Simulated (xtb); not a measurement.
# GFN0-xTB run of C2H7InN2 (SMILES C=[N][In]([CH3])[NH2])

Aim: the vertical singlet–triplet gap of C2H7InN2 at GFN0-xTB, from 2 runs. 

Program for the calculation: xtb 6.7.1.

15 further runs of the same task are left out: 15 set aside as unsound or not needed.

### Step 1. The system as given

C2H7InN2 has 12 atoms, charge 0, and is taken as a singlet. As SMILES, `C=[N][In]([CH3])[NH2]`. The shape comes from GFN2-xTB, which is rough for such elements, and wasn't checked as a minimum. This is one conformer, not always the lowest.

Bond lengths: C1–N2 1.246 Å, N2–In3 2.155 Å, In3–C4 2.245 Å, In3–N5 2.085 Å, C1–H6 1.093 Å, C1–H7 1.101 Å, C4–H8 1.087 Å, C4–H9 1.087 Å, C4–H10 1.088 Å, N5–H11 1.015 Å, N5–H12 1.016 Å. Some angles: C1–N2–In3 118.2°, N2–In3–C4 122.8°, N2–In3–N5 111.9°, C4–In3–N5 124.7°, N2–C1–H6 119.4°, N2–C1–H7 125.8°, In3–C4–H8 108.8°, In3–C4–H9 108.0°, In3–C4–H10 109.9°, In3–N5–H11 111.6°.

### Step 2. Energy and gradient at GFN0-xTB

in.coord

```
$coord angs
    -2.3262800     1.3097400     0.0811100  C
    -1.9209000     0.1405300     0.2231200  N
     0.1954500    -0.2308100     0.0637800  In
     1.0565100    -2.2971000    -0.1096200  C
     1.2744300     1.5304100    -0.2183600  N
    -3.3983500     1.5161800     0.1352100  H
    -1.6952100     2.1932600    -0.1002900  H
     0.3079100    -2.9533600    -0.5454900  H
     1.9328900    -2.2439400    -0.7511700  H
     1.3393300    -2.6634600     0.8745500  H
     2.2624400     1.3987300    -0.0248200  H
     0.9717900     2.2998100     0.3719800  H
$end
```

Command:

```bash
$ xtb in.coord --gfn 0 --grad | tee out.txt
```

Output:

```text
* xtb version 6.7.1
[...]
          :  # basis functions                  40          :
[...]
          :  # electrons                        28          :
[...]
 Zeroth order Hamiltonian       ...        0 min,  0.001 sec ( 11.501%)
[...]
         ::                     SUMMARY                     ::
         :::::::::::::::::::::::::::::::::::::::::::::::::::::
         :: total energy             -15.212501770359 Eh    ::
         :: gradient norm              0.030489370834 Eh/a0 ::
         :: HOMO-LUMO gap              2.423174809501 eV    ::
         ::.................................................::
         :: H0 energy                -15.227233396227 Eh    ::
         :: repulsion energy           0.188875398839 Eh    ::
         :: electrostat energy        -0.161427873134 Eh    ::
         :: -> Gsolv                   0.000000000000 Eh    ::
         ::    -> Gsasa                0.000000000000 Eh    ::
         ::    -> Gshift               0.000000000000 Eh    ::
         :: dispersion energy         -0.002662540905 Eh    ::
         :: short-range corr.         -0.010053358931 Eh    ::
         :: add. restraining           0.000000000000 Eh    ::
         :: total charge               0.000000000000 e     ::
         :::::::::::::::::::::::::::::::::::::::::::::::::::::
[...]
        14        2.0000           -0.4106584             -11.1746 (HOMO)
        15                         -0.3216084              -8.7514 (LUMO)
[...]
     #   Z          covCN         q      C6AA      α(0)
     1   6 C        2.902     0.227    24.516     8.093
     2   7 N        1.699    -0.659    39.505     9.323
     3  49 In       2.582     0.567   269.976    31.035
     4   6 C        3.616    -0.544    37.995     8.986
     5   7 N        2.517    -1.082    55.205    11.121
     6   1 H        0.924     0.082     1.957     2.188
     7   1 H        0.923     0.072     2.067     2.248
     8   1 H        0.925     0.194     1.130     1.662
     9   1 H        0.925     0.183     1.188     1.704
    10   1 H        0.925     0.179     1.213     1.722
    11   1 H        0.866     0.388     0.501     1.108
    12   1 H        0.864     0.393     0.491     1.098
[...]
     #   Z sym  total        # sym  WBO       # sym  WBO       # sym  WBO
 ---------------------------------------------------------------------------
     1   6 C    3.885 --     2 N    1.949     6 H    0.955     7 H    0.946
     2   7 N    2.706 --     1 C    1.949     3 In   0.519     4 C    0.142
     3  49 In   1.972 --     4 C    0.783     5 N    0.545     2 N    0.519
     4   6 C    3.959 --    10 H    0.965     8 H    0.964     9 H    0.964
                             3 In   0.783     2 N    0.142     5 N    0.132
     5   7 N    2.666 --    12 H    0.968    11 H    0.967     3 In   0.545
                             4 C    0.132
     6   1 H    0.994 --     1 C    0.955
     7   1 H    0.989 --     1 C    0.946
     8   1 H    0.983 --     4 C    0.964
     9   1 H    0.983 --     4 C    0.964
    10   1 H    0.983 --     4 C    0.965
    11   1 H    0.974 --     5 N    0.967
[...]
          | TOTAL ENERGY              -15.212501770359 Eh   |
          | GRADIENT NORM               0.030489370834 Eh/α |
          | HOMO-LUMO GAP               2.423174809501 eV   |
           -------------------------------------------------
[...]
```

Standard error:

```text
normal termination of xtb
```

Run time: 0.064 s. Hardware: 1 thread of Intel Xeon Platinum 8259CL at 2.50GHz (Skylake/Cascade Lake), shared host.

### Step 3. The triplet at the same level

geom.xyz

```xyz
12

C     -2.326280     1.309740     0.081110
N     -1.920900     0.140530     0.223120
In     0.195450    -0.230810     0.063780
C      1.056510    -2.297100    -0.109620
N      1.274430     1.530410    -0.218360
H     -3.398350     1.516180     0.135210
H     -1.695210     2.193260    -0.100290
H      0.307910    -2.953360    -0.545490
H      1.932890    -2.243940    -0.751170
H      1.339330    -2.663460     0.874550
H      2.262440     1.398730    -0.024820
H      0.971790     2.299810     0.371980
```

Command:

```bash
$ xtb geom.xyz --grad --uhf 2 --gfn 0 --json > geom.out 2> xtb.err
```

Output, shortened:

```text
* xtb version 6.7.1
[...]
          :  # basis functions                  40          :
[...]
          :  # electrons                        28          :
[...]
 Zeroth order Hamiltonian       ...        0 min,  0.000 sec ( 12.041%)
[...]
         ::                     SUMMARY                     ::
         :::::::::::::::::::::::::::::::::::::::::::::::::::::
         :: total energy             -15.123451741479 Eh    ::
         :: gradient norm              0.076684182476 Eh/a0 ::
         :: HOMO-LUMO gap              0.989092083734 eV    ::
         ::.................................................::
         :: H0 energy                -15.138183367348 Eh    ::
         :: repulsion energy           0.188875398839 Eh    ::
         :: electrostat energy        -0.161427873134 Eh    ::
         :: -> Gsolv                   0.000000000000 Eh    ::
         ::    -> Gsasa                0.000000000000 Eh    ::
         ::    -> Gshift               0.000000000000 Eh    ::
         :: dispersion energy         -0.002662540905 Eh    ::
         :: short-range corr.         -0.010053358931 Eh    ::
         :: add. restraining           0.000000000000 Eh    ::
         :: total charge               0.000000000000 e     ::
         :::::::::::::::::::::::::::::::::::::::::::::::::::::
[...]
        15        1.0000           -0.3216084              -8.7514 (HOMO)
        16                         -0.2852599              -7.7623 (LUMO)
[...]
          | TOTAL ENERGY              -15.123451741479 Eh   |
          | GRADIENT NORM               0.076684182476 Eh/α |
          | HOMO-LUMO GAP               0.989092083734 eV   |
           -------------------------------------------------
[...]
```

Standard error:

```text
normal termination of xtb
```

It took 0.047 s on 1 thread of Intel Xeon Platinum 8259CL at 2.50GHz (Skylake/Cascade Lake), shared host.

### Step 4. Summary of results

Level: GFN0-xTB.

| quantity | value |
| --- | --- |
| singlet: total energy | -15.21250 Eh |
| singlet: dipole moment | 3.28 D |
| singlet: HOMO energy | -11.17 eV |
| singlet: LUMO energy | -8.75 eV |
| singlet: HOMO–LUMO gap | 2.42 eV |
| singlet: dispersion energy | -6.99 kJ/mol |
| singlet: largest force on an atom | 0.949 eV/Å |
| singlet: mean polarisability (D4 model) | 80.3 bohr³ |
| triplet: total energy | -15.12345 Eh |
| triplet: dipole moment | 5.85 D |
| triplet: HOMO energy (partly filled) | -8.75 eV |
| triplet: LUMO energy | -7.76 eV |
| triplet: dispersion energy | -6.99 kJ/mol |
| triplet: largest force on an atom | 2.329 eV/Å |
| triplet: mean polarisability (D4 model) | 80.3 bohr³ |
| vertical energy of the triplet above the singlet | 2.423 eV |

The method runs without spin polarisation, so open shells lack the exchange term that lowers high spin: such gaps come out too high and can have the wrong sign. The largest force (singlet) is 0.95 eV/Å: the shape isn't a stationary point for this species at this level. At this shape the triplet lies 2.42 eV (56 kcal/mol) above the singlet.
